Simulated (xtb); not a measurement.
# GFN0-xTB run of NbCl2OF (SMILES [O]=[Nb]([F])([Cl])[Cl])

Aim: the vertical singlet–triplet gap of NbCl2OF at GFN0-xTB, from 2 runs. 

The calculation is run with xtb 6.7.1.

2 further runs of the same task are left out: 2 set aside as unsound or not needed.

### Step 1. The structure to begin with

NbCl2OF: 5 atoms, total charge 0, spin state singlet. SMILES: `[O]=[Nb]([F])([Cl])[Cl]`. The coordinates come from a PBE0-D4/def2-TZVP relaxation.

Bond lengths: O1–Nb2 1.677 Å, Nb2–F3 1.851 Å, Nb2–Cl4 2.277 Å, Nb2–Cl5 2.277 Å. Angles: O1–Nb2–F3 107.5°, O1–Nb2–Cl4 107.8°, O1–Nb2–Cl5 107.8°, F3–Nb2–Cl4 111.3°, F3–Nb2–Cl5 111.3°, Cl4–Nb2–Cl5 110.9°.

### Step 2. Energy and gradient at GFN0-xTB

The input, mol.xyz:

```xyz
5
Cl2FNbO
O      0.047400    -0.123500     1.721700
Nb     0.070300    -0.070900     0.045800
F      1.395400    -1.227900    -0.529300
Cl    -1.979000    -0.724000    -0.700700
Cl     0.515700     2.072600    -0.578900
```

Started as:

```
xtb --grad --gfn 0 -- mol.xyz | tee out.txt
```

What it wrote:

```text
* xtb version 6.7.1
[...]
          :  # basis functions                  38          :
[...]
          :  # electrons                        32          :
[...]
 Zeroth order Hamiltonian       ...        0 min,  0.000 sec ( 12.965%)
[...]
         ::                     SUMMARY                     ::
         :::::::::::::::::::::::::::::::::::::::::::::::::::::
         :: total energy             -17.666912629942 Eh    ::
         :: gradient norm              0.025465468131 Eh/a0 ::
         :: HOMO-LUMO gap              4.566014146814 eV    ::
         ::.................................................::
         :: H0 energy                -17.604182954175 Eh    ::
         :: repulsion energy           0.038831963681 Eh    ::
         :: electrostat energy        -0.099910523215 Eh    ::
         :: -> Gsolv                   0.000000000000 Eh    ::
         ::    -> Gsasa                0.000000000000 Eh    ::
         ::    -> Gshift               0.000000000000 Eh    ::
         :: dispersion energy         -0.001651116234 Eh    ::
         :: short-range corr.         -0.000000000000 Eh    ::
         :: add. restraining           0.000000000000 Eh    ::
         :: total charge               0.000000000000 e     ::
         :::::::::::::::::::::::::::::::::::::::::::::::::::::
[...]
        16        2.0000           -0.4370565             -11.8929 (HOMO)
        17                         -0.2692586              -7.3269 (LUMO)
[...]
     #   Z          covCN         q      C6AA      α(0)
     1   8 O        0.734    -0.314    20.011     6.000
     2  41 Nb       2.938     0.622   277.823    36.446
     3   9 F        0.671    -0.170    10.995     3.822
     4  17 Cl       0.767    -0.069    99.211    15.224
     5  17 Cl       0.767    -0.069    99.211    15.224
[...]
     #   Z sym  total        # sym  WBO       # sym  WBO       # sym  WBO
 ---------------------------------------------------------------------------
     1   8 O    1.219 --     2 Nb   1.168
     2  41 Nb   2.559 --     1 O    1.168     3 F    0.527     5 Cl   0.432
                             4 Cl   0.432
     3   9 F    0.552 --     2 Nb   0.527
     4  17 Cl   0.466 --     2 Nb   0.432
     5  17 Cl   0.466 --     2 Nb   0.432
 ---------------------------------------------------------------------------
[...]
          | TOTAL ENERGY              -17.666912629942 Eh   |
          | GRADIENT NORM               0.025465468131 Eh/α |
          | HOMO-LUMO GAP               4.566014146814 eV   |
           -------------------------------------------------
[...]
```

Standard error:

```text
normal termination of xtb
```

It took 0.039 s on 1 thread of Intel Xeon Platinum 8488C (Sapphire Rapids), shared host.

### Step 3. The triplet at the same level

The input, start.xyz:

```xyz
5

O      0.04740000    -0.12350000     1.72170000
Nb     0.07030000    -0.07090000     0.04580000
F      1.39540000    -1.22790000    -0.52930000
Cl    -1.97900000    -0.72400000    -0.70070000
Cl     0.51570000     2.07260000    -0.57890000
```

Started as:

```
xtb start.xyz --gfn0 --grad --uhf 2 > out.txt 2> xtb.err
```

What it wrote, cut to the lines that bear on the results:

```text
* xtb version 6.7.1
[...]
          :  # basis functions                  38          :
[...]
          :  # electrons                        32          :
[...]
 Zeroth order Hamiltonian       ...        0 min,  0.000 sec ( 13.313%)
[...]
         ::                     SUMMARY                     ::
         :::::::::::::::::::::::::::::::::::::::::::::::::::::
         :: total energy             -17.500055143337 Eh    ::
         :: gradient norm              0.054577291472 Eh/a0 ::
         :: HOMO-LUMO gap              0.086156204527 eV    ::
         ::.................................................::
         :: H0 energy                -17.437325467569 Eh    ::
         :: repulsion energy           0.038831963681 Eh    ::
         :: electrostat energy        -0.099910523215 Eh    ::
         :: -> Gsolv                   0.000000000000 Eh    ::
         ::    -> Gsasa                0.000000000000 Eh    ::
         ::    -> Gshift               0.000000000000 Eh    ::
         :: dispersion energy         -0.001651116234 Eh    ::
         :: short-range corr.         -0.000000000000 Eh    ::
         :: add. restraining           0.000000000000 Eh    ::
         :: total charge               0.000000000000 e     ::
         :::::::::::::::::::::::::::::::::::::::::::::::::::::
[...]
        17        0.8411           -0.2692586              -7.3269 (HOMO)
        18        0.1589           -0.2660924              -7.2407 (LUMO)
[...]
     #   Z sym  total        # sym  WBO       # sym  WBO       # sym  WBO
 ---------------------------------------------------------------------------
     1   8 O    0.993 --     2 Nb   0.941
     2  41 Nb   2.254 --     1 O    0.941     3 F    0.498     5 Cl   0.408
                             4 Cl   0.408
     3   9 F    0.528 --     2 Nb   0.498
     4  17 Cl   0.441 --     2 Nb   0.408
     5  17 Cl   0.441 --     2 Nb   0.408
 ---------------------------------------------------------------------------
[...]
          | TOTAL ENERGY              -17.500055143337 Eh   |
          | GRADIENT NORM               0.054577291472 Eh/α |
          | HOMO-LUMO GAP               0.086156204527 eV   |
           -------------------------------------------------
[...]
```

Standard error:

```text
normal termination of xtb
```

Wall time 0.046 s (1 thread of Intel Xeon Platinum 8488C (Sapphire Rapids), shared host).

### Step 4. What came out

Level: GFN0-xTB.

| quantity | value |
| --- | --- |
| singlet: total energy | -17.66691 Eh |
| singlet: dipole moment | 5.57 D |
| singlet: HOMO energy | -11.89 eV |
| singlet: LUMO energy | -7.33 eV |
| singlet: HOMO–LUMO gap | 4.57 eV |
| singlet: dispersion energy | -4.34 kJ/mol |
| singlet: largest force on an atom | 1.018 eV/Å |
| singlet: mean polarisability (D4 model) | 76.7 bohr³ |
| triplet: total energy | -17.50006 Eh |
| triplet: dipole moment | 1.80 D |
| triplet: HOMO energy (partly filled) | -7.33 eV |
| triplet: LUMO energy | -7.24 eV |
| triplet: dispersion energy | -4.34 kJ/mol |
| triplet: largest force on an atom | 2.099 eV/Å |
| triplet: mean polarisability (D4 model) | 76.7 bohr³ |
| vertical energy of the triplet above the singlet | 4.540 eV |

The method runs without spin polarisation, so open shells lack the exchange term that lowers high spin: such gaps come out too high and can have the wrong sign. The largest force (singlet) is 1.02 eV/Å: the shape isn't a stationary point for this species at this level. At this shape the triplet lies 4.54 eV (438 kJ/mol) above the singlet.
